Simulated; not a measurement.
# CH6GaN: molecular dynamics

Purpose: to follow the molecule's vibrations and see whether its bonds hold. The start is relaxed first. Runs: 250 steps of 0.5 fs under a Langevin thermostat at 1000 K; 250 steps of 0.5 fs at constant energy, with velocities drawn for 200 K.

Method: RKS B3LYP/def2-SVP.

**1. The starting structure**

Bond lengths: Ga1–C2 1.980 Å, C2–H3 1.110 Å, C2–H4 1.110 Å, C2–H5 1.110 Å, Ga1–H6 1.570 Å, Ga1–N7 1.930 Å, N7–H8 1.060 Å, N7–H9 1.060 Å. Angles: Ga1–C2–H3 109.5°, Ga1–C2–H4 109.5°, Ga1–C2–H5 109.5°, H3–C2–H4 109.4°, H3–C2–H5 109.4°, H4–C2–H5 109.4°, C2–Ga1–H6 120.0°, C2–Ga1–N7 120.0°, H6–Ga1–N7 120.0°, Ga1–N7–H8 120.0°, Ga1–N7–H9 120.0°, H8–N7–H9 120.0°.

Structure file:

```xyz
9

Ga    0.0000    0.0000    0.0000
C     0.0000    0.0000    1.9800
H    -0.9996   -0.3092    2.3505
H     0.7676   -0.7111    2.3505
H     0.2320    1.0203    2.3505
H     1.3596    0.0000   -0.7850
N    -1.6714    0.0000   -0.9650
H    -2.3403   -0.8164   -0.8664
H    -1.9204    0.8164   -1.5936
```

**2. Preparing the start**

The input, input.yaml:

```yaml
crystal:
  periodic: [false, false, false]
  atoms:
    - { symbol: Ga, position_ang: [0.0, 0.0, 0.0] }
    - { symbol: C, position_ang: [0.0, 0.0, 1.98] }
    - { symbol: H, position_ang: [-0.9996, -0.3092, 2.3505] }
    - { symbol: H, position_ang: [0.7676, -0.7111, 2.3505] }
    - { symbol: H, position_ang: [0.232, 1.0203, 2.3505] }
    - { symbol: H, position_ang: [1.3596, 0.0, -0.785] }
    - { symbol: "N", position_ang: [-1.6714, 0.0, -0.965] }
    - { symbol: H, position_ang: [-2.3403, -0.8164, -0.8664] }
    - { symbol: H, position_ang: [-1.9204, 0.8164, -1.5936] }
basis:
  gaussian: { orbitals: def2-SVP }
hamiltonian:
  xc: b3lyp
relax:
  f_tol: 0.02
  max_steps: 40
```

Launch:

```bash
$ dft run input.yaml --threads 2 --pin off --max-ram 3072MiB --backend cpu --events-out ev --progress --plain --runs-dir out
```

Output, shortened:

```text
Warning: RAYON_NUM_THREADS=2 ignored (pool sized by the plan → 2); use --threads N
[...]
Functional definition: B3LYP
[...]
990 factors; integrals over basis functions are off by at most 4.7e-4 eV
[...]
mean field -54995.48893906 eV, -2021.0469412292 hartree, gradient 3.8e-5 eV, S^2 0.000000; 0 other end points of the search recorded, 0 dependent functions left out
[...]
reference -54995.48918751 eV, -2021.0469503596 hartree; 25, 25 occupied and 65, 65 virtual orbitals, 990 factors
relax step   1: F+E_penalty+E_count = -54995.48893906 eV  Δ(F+E_penalty+E_count) = +0.000e0 eV  max|allowed force component| = 1.849e0 eV/Å  Δτ_max = 0.0000 Å  (26 SCF iters, accepted)
[...]
relax step   3: F+E_penalty+E_count = -54995.97098007 eV  Δ(F+E_penalty+E_count) = -1.831e-1 eV  max|allowed force component| = 9.083e-1 eV/Å  Δτ_max = 0.1949 Å  (27 SCF iters, accepted)
[...]
relax step   5: F+E_penalty+E_count = -54996.13503711 eV  Δ(F+E_penalty+E_count) = -5.248e-2 eV  max|allowed force component| = 2.299e-1 eV/Å  Δτ_max = 0.2000 Å  (27 SCF iters, accepted)
[...]
relax step   7: F+E_penalty+E_count = -54996.15696246 eV  Δ(F+E_penalty+E_count) = -2.193e-2 eV  max|allowed force component| = 9.670e-2 eV/Å  Δτ_max = 0.1000 Å  (24 SCF iters, accepted)
[...]
relax step   9: F+E_penalty+E_count = -54996.16015232 eV  Δ(F+E_penalty+E_count) = -5.205e-4 eV  max|allowed force component| = 2.971e-2 eV/Å  Δτ_max = 0.0240 Å  (26 SCF iters, accepted)
[...]
relax step  10: F+E_penalty+E_count = -54996.16043627 eV  Δ(F+E_penalty+E_count) = -2.840e-4 eV  max|allowed force component| = 2.295e-2 eV/Å  Δτ_max = 0.0324 Å  (26 SCF iters, accepted)
[...]
relax step  11: F+E_penalty+E_count = -54996.16048916 eV  Δ(F+E_penalty+E_count) = -5.289e-5 eV  max|allowed force component| = 1.378e-2 eV/Å  Δτ_max = 0.0094 Å  (22 SCF iters, accepted)
990 factors; integrals over basis functions are off by at most 4.5e-4 eV
mean field -54996.16048916 eV, -2021.0716202402 hartree, gradient 1.8e-5 eV, S^2 0.000000; 1 other end points of the search recorded, 0 dependent functions left out
[...]
reference -54996.16073206 eV, -2021.0716291666 hartree; 25, 25 occupied and 65, 65 virtual orbitals, 990 factors
Total energy: -54996.16073206 eV, -2021.0716291666 hartree
Atom 0 at    -0.008449     0.134017    -0.001436 Å, force    -0.005014     0.005570     0.008514 eV/Å
Atom 1 at    -0.030560    -0.071396     1.965757 Å, force     0.007040     0.001427     0.003655 eV/Å
Atom 2 at    -1.033139    -0.325194     2.343205 Å, force     0.006455     0.003374    -0.000649 eV/Å
Atom 3 at     0.671227    -0.862979     2.276418 Å, force    -0.010479     0.007869    -0.003636 eV/Å
Atom 4 at     0.298029     0.863359     2.450245 Å, force    -0.006381    -0.013784    -0.008999 eV/Å
Atom 5 at     1.255705     0.433478    -0.884112 Å, force     0.005644    -0.001762    -0.005283 eV/Å
Atom 6 at    -1.579889    -0.024360    -0.916782 Å, force     0.000121    -0.001941     0.008190 eV/Å
Atom 7 at    -2.480552    -0.211875    -0.487649 Å, force     0.001283    -0.003449    -0.002967 eV/Å
Atom 8 at    -1.664872     0.064950    -1.924146 Å, force     0.001331     0.002696     0.001175 eV/Å
Dipole moment:    -0.216555    -0.035724     0.008308 e Å
```

Run time: 10 s. Hardware: 2 threads of AMD EPYC 9R45 (Zen 5), shared host; peak memory 0.2 GiB.

The steps of the relaxation:

```
step  energy from step 1 (eV)  largest force component (eV/Å)
   1                   0.0000                          1.8494
   2                  -0.2989                          1.1761
   3                  -0.4820                          0.9083
   4                  -0.5936                          0.4184
   5                  -0.6461                          0.2299
  6x                  -0.6447                          0.2824
   7                  -0.6680                          0.0967
   8                  -0.6707                          0.0553
   9                  -0.6712                          0.0297
  10                  -0.6715                          0.0230
  11                  -0.6715                          0.0138
```

Step 1 is the start. 1 step was tried and not accepted (6; marked x where the table lists them).

After: Bond lengths: Ga1–C2 1.978 Å, C2–H3 1.101 Å, C2–H4 1.103 Å, C2–H5 1.103 Å, Ga1–H6 1.571 Å, Ga1–N7 1.825 Å, N7–H8 1.015 Å, N7–H9 1.015 Å. Angles: Ga1–C2–H3 112.0°, Ga1–C2–H4 110.3°, Ga1–C2–H5 110.2°, H3–C2–H4 108.5°, H3–C2–H5 108.4°, H4–C2–H5 107.2°, C2–Ga1–H6 126.0°, C2–Ga1–N7 118.7°, H6–Ga1–N7 115.3°, Ga1–N7–H8 124.6°, Ga1–N7–H9 124.2°, H8–N7–H9 111.2°.

**3. Run 1**

250 steps of 0.5 fs under a Langevin thermostat at 1000 K, from the relaxed start.

The input, input.yaml:

```yaml
crystal:
  periodic: [false, false, false]
  atoms:
    - { symbol: Ga, position_ang: [-0.008449, 0.134017, -0.001436] }
    - { symbol: C, position_ang: [-0.03056, -0.071396, 1.965757] }
    - { symbol: H, position_ang: [-1.033139, -0.325194, 2.343205] }
    - { symbol: H, position_ang: [0.671227, -0.862979, 2.276418] }
    - { symbol: H, position_ang: [0.298029, 0.863359, 2.450245] }
    - { symbol: H, position_ang: [1.255705, 0.433478, -0.884112] }
    - { symbol: "N", position_ang: [-1.579889, -0.02436, -0.916782] }
    - { symbol: H, position_ang: [-2.480552, -0.211875, -0.487649] }
    - { symbol: H, position_ang: [-1.664872, 0.06495, -1.924146] }
basis:
  gaussian: { orbitals: def2-SVP }
hamiltonian:
  xc: b3lyp
md:
  timestep: 0.5
  n_steps: 250
  ensemble: nvt_langevin
  temperature: 1000.0
  initial_velocities: maxwell_boltzmann
  seed: 443987
  friction: 0.05
```

Launch:

```bash
$ dft run input.yaml --threads 2 --pin off --max-ram 3072MiB --backend cpu --events-out ev --progress --plain --runs-dir out
```

Output, shortened:

```text
Warning: RAYON_NUM_THREADS=2 ignored (pool sized by the plan → 2); use --threads N
[...]
Functional definition: B3LYP
[...]
991 factors; integrals over basis functions are off by at most 5.5e-4 eV
[...]
mean field -54996.16049672 eV, -2021.0716205178 hartree, gradient 3.4e-5 eV, S^2 0.000000; 0 other end points of the search recorded, 0 dependent functions left out
[...]
reference -54996.16073881 eV, -2021.0716294147 hartree; 25, 25 occupied and 65, 65 virtual orbitals, 991 factors
md step     0: t =     0.00 fs  T =   888.9 K  F+E_penalty+E_count = -54996.16049672 eV  E_kin = 1.034080 eV  (25 SCF iters)
[...]
md step    30: t =    15.00 fs  T =  1028.9 K  F+E_penalty+E_count = -54995.26963371 eV  E_kin = 1.196922 eV  (25 SCF iters)
[...]
md step    60: t =    30.00 fs  T =   831.9 K  F+E_penalty+E_count = -54995.63091835 eV  E_kin = 0.967756 eV  (26 SCF iters)
[...]
md step    90: t =    45.00 fs  T =   824.4 K  F+E_penalty+E_count = -54995.42299443 eV  E_kin = 0.959006 eV  (26 SCF iters)
[...]
md step   120: t =    60.00 fs  T =  1035.2 K  F+E_penalty+E_count = -54995.53695196 eV  E_kin = 1.204259 eV  (25 SCF iters)
md step   121: t =    60.50 fs  T =  1019.0 K  F+E_penalty+E_count = -54995.52373443 eV  E_kin = 1.185394 eV  (25 SCF iters)
md step   122: t =    61.00 fs  T =   909.4 K  F+E_penalty+E_count = -54995.51315851 eV  E_kin = 1.057941 eV  (26 SCF iters)
```

**4. The output, continued: dynamics from the start**

Output, continued, shortened:

```text
md step   123: t =    61.50 fs  T =   878.3 K  F+E_penalty+E_count = -54995.51487824 eV  E_kin = 1.021800 eV  (26 SCF iters)
[...]
md step   155: t =    77.50 fs  T =   579.0 K  F+E_penalty+E_count = -54995.50986468 eV  E_kin = 0.673566 eV  (25 SCF iters)
[...]
md step   187: t =    93.50 fs  T =   808.0 K  F+E_penalty+E_count = -54995.70160230 eV  E_kin = 0.940017 eV  (25 SCF iters)
[...]
md step   219: t =   109.50 fs  T =   866.9 K  F+E_penalty+E_count = -54995.62421491 eV  E_kin = 1.008458 eV  (25 SCF iters)
[...]
md step   249: t =   124.50 fs  T =   861.0 K  F+E_penalty+E_count = -54995.42701302 eV  E_kin = 1.001599 eV  (25 SCF iters)
[...]
md step   250: t =   125.00 fs  T =   857.6 K  F+E_penalty+E_count = -54995.46645397 eV  E_kin = 0.997660 eV  (27 SCF iters)
Total energy: -54995.46669544 eV, -2021.0461237914 hartree
Atom 0 at    -0.291350     0.246757     0.127226 Å, force     0.121141    -0.938019     2.172660 eV/Å
Atom 1 at    -0.556525    -0.599343     1.990720 Å, force     1.567924    -0.125463    -1.333569 eV/Å
Atom 2 at    -1.144268     0.159190     2.466352 Å, force    -1.837642     0.212466     0.196926 eV/Å
Atom 3 at    -0.961351    -1.591954     1.670683 Å, force    -0.312786     0.639665     1.089994 eV/Å
Atom 4 at     0.233099    -0.633224     2.771580 Å, force     0.398669    -0.607715    -0.814709 eV/Å
Atom 5 at     0.641540     1.338262    -0.273699 Å, force     0.707264     1.036546    -0.413281 eV/Å
Atom 6 at    -1.407790    -0.408062    -1.109758 Å, force    -2.682875    -0.342526    -1.872920 eV/Å
Atom 7 at    -2.089134    -1.215778    -1.029537 Å, force     1.141788     1.268663     0.162707 eV/Å
Atom 8 at    -1.839156     0.275755    -1.797109 Å, force     0.896517    -1.143616     0.812192 eV/Å
Dipole moment:    -0.255862    -0.003737    -0.072712 e Å
```

It took 3.4 min on 2 threads of AMD EPYC 9R45 (Zen 5), shared host; peak memory 0.2 GiB.

**5. The trajectory**

One step in 18; energies are changes from step 0:

```
time (fs)  T (K)  potential energy change (meV/atom)
      0.0    889                                 0.0
      9.0   1018                                54.4
     18.0    783                               105.2
     27.0    879                                74.1
     36.0    565                                90.7
     45.0    824                                81.9
     54.0    741                                89.6
     63.0    804                                72.2
     72.0    601                                78.7
     81.0    712                                42.0
     90.0    732                                57.1
     99.0    357                                88.9
    108.0    693                                61.6
    117.0    708                                64.0
    125.0    858                                77.1
```

time (fs), T (K) and a bar:
```
      0.0        889 ##################
      5.5        968 ####################
     11.0        762 #############
     16.5        715 ###########
     21.5        735 ############
     27.0        879 #################
     32.5        870 #################
     38.0        750 #############
     43.5       1052 #######################
     49.0        764 #############
     54.5        702 ###########
     60.0       1035 #######################
     65.0        808 ###############
     70.5        390 
     76.0        703 ###########
     81.5        691 ###########
     87.0        589 #######
     92.5        725 ############
     98.0        503 ####
    103.5        467 ###
    108.5        729 ############
    114.0        580 #######
    119.5       1245 ##############################
    125.0        858 ################
```

**6. Positions and forces**

Positions (Å) and forces (eV/Å):

```xyz
9
time_fs=15.5 T=794 dE=0.9920
Ga   -0.048    0.144    0.012    1.429    0.567    0.974
C    -0.123   -0.338    2.071    0.589    2.443   -1.694
H    -1.154   -0.159    2.399    0.017    0.023    0.139
H     0.287   -1.211    2.486    0.324   -2.111    0.121
H     0.592    0.405    2.504   -0.715    0.223   -0.103
H     0.760    1.067   -1.085    0.615   -0.538    0.945
N    -1.506    0.109   -0.986   -2.433   -2.721    4.239
H    -2.405   -0.099   -0.500    0.661    0.049   -0.925
H    -1.632    0.569   -1.796   -0.487    2.067   -3.696
9
time_fs=31.0 T=725 dE=0.5805
Ga   -0.092    0.160    0.043    0.622    0.084    1.625
C    -0.156   -0.403    2.074   -1.929   -1.745   -1.355
H    -1.257   -0.139    2.441    2.471   -0.129   -0.298
H    -0.086   -1.579    2.158    0.071    2.117   -0.087
H     0.729    0.079    2.516   -0.485    0.034    0.544
H     1.163    0.991   -0.595   -0.584   -0.453    0.188
N    -1.575    0.093   -0.986    0.877    1.152   -2.183
H    -2.445   -0.400   -0.996   -0.485   -0.376    0.267
H    -1.387    0.508   -1.942   -0.558   -0.684    1.300
9
time_fs=47.0 T=707 dE=0.8222
Ga   -0.080    0.130    0.131   -0.930    1.484   -1.447
C    -0.200   -0.409    1.961    2.995    0.944    0.841
H    -0.767    0.205    2.611   -1.726    0.754    0.564
H    -0.341   -1.434    2.156   -0.456   -1.698    0.486
H     0.822   -0.107    2.421   -0.882   -0.813   -0.893
H     1.124    1.238   -0.015   -0.525   -0.622   -0.557
N    -1.629    0.056   -1.034    0.541   -0.926   -0.263
H    -2.328   -0.671   -0.835    0.175    0.142    0.814
H    -1.662   -0.036   -2.066    0.806    0.735    0.456
9
time_fs=62.5 T=867 dE=0.6582
Ga   -0.175    0.122    0.129    1.248    0.785    0.057
C    -0.202   -0.403    2.064   -2.818    0.873   -1.682
H    -0.959    0.413    2.374    1.001   -1.283    0.300
H    -0.551   -1.433    2.220    0.046    0.232    0.430
H     0.783   -0.172    2.358    1.422    0.174    0.964
H     0.990    1.150   -0.227   -0.005   -0.167   -0.150
N    -1.538   -0.034   -1.072   -1.125   -1.800    0.046
H    -2.149   -0.711   -0.545    0.102    0.669   -1.218
H    -1.517   -0.326   -2.080    0.130    0.518    1.252
9
time_fs=78.0 T=582 dE=0.5923
Ga   -0.237    0.155    0.092    1.917    1.510    2.103
C    -0.274   -0.315    2.003    2.558   -0.266   -0.784
H    -0.947    0.338    2.445   -1.828    1.608    1.149
H    -0.523   -1.304    2.275   -0.648   -1.622    0.244
H     0.703   -0.119    2.510   -0.278    0.061   -0.469
H     0.696    1.421   -0.243    0.096   -0.524   -0.243
N    -1.457   -0.189   -1.088   -1.569   -0.728   -3.998
H    -2.382   -0.611   -0.989    0.417   -0.161    0.063
H    -1.206   -0.132   -2.127   -0.664    0.124    1.936
9
time_fs=94.0 T=791 dE=0.4920
Ga   -0.213    0.196    0.114   -1.320   -0.138   -1.233
C    -0.332   -0.374    2.018   -0.510   -0.040    0.511
H    -1.106    0.285    2.533    0.426   -0.749   -0.691
H    -0.712   -1.467    2.008    0.814    1.499    0.495
H     0.603   -0.143    2.622   -0.701   -0.852   -0.719
H     0.560    1.249   -0.747    0.427    0.210    0.362
N    -1.475   -0.299   -1.245    1.022    1.171   -0.349
H    -2.138   -1.048   -1.397   -0.167   -0.195    0.274
H    -1.399    0.266   -2.136    0.010   -0.906    1.350
9
time_fs=109.5 T=867 dE=0.5363
Ga   -0.223    0.210    0.113    0.067    1.105   -1.815
C    -0.365   -0.465    1.950   -1.691   -0.649   -0.790
H    -1.209    0.089    2.448    1.030    0.011   -0.004
H    -0.826   -1.474    1.810    0.477    0.137    0.212
H     0.583   -0.538    2.462    0.275    0.150    0.660
H     0.766    1.292   -0.704   -0.475   -0.542    0.954
N    -1.450   -0.291   -1.223    1.667   -0.272    1.954
H    -1.874   -1.187   -1.223   -0.864   -0.942    0.041
H    -1.888    0.337   -1.839   -0.486    1.003   -1.213
9
time_fs=125.0 T=858 dE=0.6940
Ga   -0.291    0.247    0.127    0.121   -0.938    2.173
C    -0.556   -0.599    1.991    1.568   -0.126   -1.334
H    -1.144    0.159    2.466   -1.838    0.212    0.197
H    -0.961   -1.592    1.671   -0.313    0.640    1.090
H     0.233   -0.633    2.772    0.399   -0.608   -0.815
H     0.641    1.338   -0.274    0.707    1.036   -0.413
N    -1.408   -0.408   -1.110   -2.683   -0.343   -1.873
H    -2.089   -1.216   -1.030    1.142    1.269    0.163
H    -1.839    0.276   -1.797    0.896   -1.144    0.812
```

Reading of run 1. Against a set 1000 K the second half averages 703 K with a spread of 196 K. In 125 fs the run doesn't reach equilibrium. The bonding pattern survives the run.

**7. Run 2**

250 steps of 0.5 fs at constant energy, with velocities drawn for 200 K, starting from the last frame of an earlier run, with new velocities. H is given a mass of 2.014 u.

The input, input.yaml:

```yaml
crystal:
  periodic: [false, false, false]
  atoms:
    - { symbol: Ga, position_ang: [-0.29135, 0.246757, 0.127226] }
    - { symbol: C, position_ang: [-0.556525, -0.599343, 1.99072] }
    - { symbol: H, position_ang: [-1.144268, 0.15919, 2.466352] }
    - { symbol: H, position_ang: [-0.961351, -1.591954, 1.670683] }
    - { symbol: H, position_ang: [0.233099, -0.633224, 2.77158] }
    - { symbol: H, position_ang: [0.64154, 1.338262, -0.273699] }
    - { symbol: "N", position_ang: [-1.40779, -0.408062, -1.109758] }
    - { symbol: H, position_ang: [-2.089134, -1.215778, -1.029537] }
    - { symbol: H, position_ang: [-1.839156, 0.275755, -1.797109] }
basis:
  gaussian: { orbitals: def2-SVP }
hamiltonian:
  xc: b3lyp
md:
  timestep: 0.5
  n_steps: 250
  ensemble: nve
  temperature: 200.0
  initial_velocities: maxwell_boltzmann
  seed: 220650
  masses: [{ species: H, mass: 2.014 }]
```

Launch:

```bash
$ dft run input.yaml --threads 2 --pin off --max-ram 3072MiB --backend cpu --events-out ev --progress --plain --runs-dir out
```

Output, shortened:

```text
Warning: RAYON_NUM_THREADS=2 ignored (pool sized by the plan → 2); use --threads N
[...]
Functional definition: B3LYP
[...]
990 factors; integrals over basis functions are off by at most 3.2e-4 eV
[...]
mean field -54995.46645541 eV, -2021.0461149704 hartree, gradient 3.5e-5 eV, S^2 0.000000; 0 other end points of the search recorded, 0 dependent functions left out
[...]
reference -54995.46669652 eV, -2021.0461238310 hartree; 25, 25 occupied and 65, 65 virtual orbitals, 990 factors
md step     0: t =     0.00 fs  T =   200.0 K  F+E_penalty+E_count = -54995.46645541 eV  E_kin = 0.180964 eV  conserved = -54995.28549141 eV  (26 SCF iters)
[...]
md step    18: t =     9.00 fs  T =   711.3 K  F+E_penalty+E_count = -54995.93077172 eV  E_kin = 0.643633 eV  conserved = -54995.28713899 eV  (25 SCF iters)
[...]
md step    36: t =    18.00 fs  T =   327.1 K  F+E_penalty+E_count = -54995.58280398 eV  E_kin = 0.295976 eV  conserved = -54995.28682834 eV  (25 SCF iters)
[...]
md step    54: t =    27.00 fs  T =   577.0 K  F+E_penalty+E_count = -54995.80842485 eV  E_kin = 0.522121 eV  conserved = -54995.28630430 eV  (27 SCF iters)
[...]
md step    72: t =    36.00 fs  T =   510.9 K  F+E_penalty+E_count = -54995.74924480 eV  E_kin = 0.462304 eV  conserved = -54995.28694080 eV  (26 SCF iters)
md step    73: t =    36.50 fs  T =   535.7 K  F+E_penalty+E_count = -54995.77167125 eV  E_kin = 0.484684 eV  conserved = -54995.28698713 eV  (26 SCF iters)
md step    74: t =    37.00 fs  T =   552.7 K  F+E_penalty+E_count = -54995.78694806 eV  E_kin = 0.500065 eV  conserved = -54995.28688349 eV  (26 SCF iters)
```

**8. The log goes on: dynamics from the last frame of an earlier run**

Output, continued, shortened:

```text
md step    75: t =    37.50 fs  T =   563.5 K  F+E_penalty+E_count = -54995.79657985 eV  E_kin = 0.509886 eV  conserved = -54995.28669389 eV  (26 SCF iters)
[...]
md step    99: t =    49.50 fs  T =   255.6 K  F+E_penalty+E_count = -54995.51794419 eV  E_kin = 0.231291 eV  conserved = -54995.28665317 eV  (26 SCF iters)
[...]
md step   123: t =    61.50 fs  T =   469.8 K  F+E_penalty+E_count = -54995.71177043 eV  E_kin = 0.425119 eV  conserved = -54995.28665103 eV  (26 SCF iters)
[...]
md step   147: t =    73.50 fs  T =   538.8 K  F+E_penalty+E_count = -54995.77385471 eV  E_kin = 0.487491 eV  conserved = -54995.28636346 eV  (26 SCF iters)
[...]
md step   171: t =    85.50 fs  T =   442.2 K  F+E_penalty+E_count = -54995.68595208 eV  E_kin = 0.400083 eV  conserved = -54995.28586918 eV  (26 SCF iters)
md step   172: t =    86.00 fs  T =   482.1 K  F+E_penalty+E_count = -54995.72219795 eV  E_kin = 0.436176 eV  conserved = -54995.28602161 eV  (26 SCF iters)
```

(Continued in part 2 of 2.)
